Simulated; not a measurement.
Consider vertical energies of changing the electron count of C2H6AlFO, SMILES C[O][Al]([CH3])[F] (the DFT code, driven from Python).

The script, `ip_c2h6alfo.py`:
```python
"""Vertical ionisation energy of C2H6AlFO."""

from dataclasses import dataclass
import logging
import sys

import dft

logging.basicConfig(stream=sys.stdout, format="%(levelname)s %(message)s")
logger = logging.getLogger("c2h6alfo")
logger.setLevel(logging.INFO)


@dataclass(frozen=True)
class Settings:
    basis_set: str = "def2-SVPD"
    functional: str = "hf"


cfg = Settings()


def single_point(molecule, charge=0, unpaired=0):
    calc = molecule.calculation().basis(gaussian=cfg.basis_set).functional(cfg.functional)
    if charge:
        calc = calc.charge(charge)
    if unpaired:
        calc = calc.spin("collinear", total=unpaired)
    report = calc.run(threads=1, backend="cpu").report
    if report["published_state_doubts"]:
        print("  doubts:", report["published_state_doubts"])
    return report["free_energy_ev"]

GEOMETRY = """
C    -1.67260    0.91600   -0.29170
O    -0.74800    0.54940   -1.22620
Al    0.84030    0.31450   -0.36420
C     1.38920   -1.44430    0.44650
F     2.02940    1.67930   -0.21540
H    -2.68010    1.11390   -0.84550
H    -1.86050    0.18850    0.48240
H    -1.41770    1.95550    0.15190
H     1.33570   -2.21000   -0.30410
H     2.31300   -1.40110    0.96000
H     0.53670   -1.71860    1.22670
"""


def main() -> None:
    system = dft.Crystal.molecule()
    for line in GEOMETRY.strip().splitlines():
        symbol, *xyz = line.split()
        system = system.atom(symbol, [float(v) for v in xyz])

    # delta-SCF style differences, no relaxation
    parent = single_point(system, 0, 0)
    cation = single_point(system, 1, 1)
    logger.info(f"E(N)   = {parent:.5f} eV")
    logger.info(f"E(N-1) = {cation:.5f} eV  (1 unpaired)")
    logger.info(f"vertical ionisation energy {cation - parent:.3f} eV")


if __name__ == "__main__":
    main()
```

What does it cost to change the electron count at this fixed geometry?

At this unrelaxed geometry removing an electron costs 9.33 eV.

What the script printed:

```console
$ python ip_c2h6alfo.py
INFO E(N)   = -13477.21512 eV
INFO E(N-1) = -13467.88154 eV  (1 unpaired)
INFO vertical ionisation energy 9.334 eV
```

Reading the output:
- Total energies depend on the basis set; only differences at equal settings carry meaning.
- The geometry is a force-field or estimated start, not a minimum of this method, and the basis set is short of its limit. All parts are taken at fixed geometry, without zero-point energy. At an unrelaxed start these energies can be a whole eV from those at the minimum, and a small affinity can change sign.
- Hartree-Fock leaves correlation out, so bond, atomisation and ionisation energies come out well too low.
- Run time: 29 s on 1 thread of Arm Neoverse V1, with other jobs on the host, peak memory 0.65 GiB.
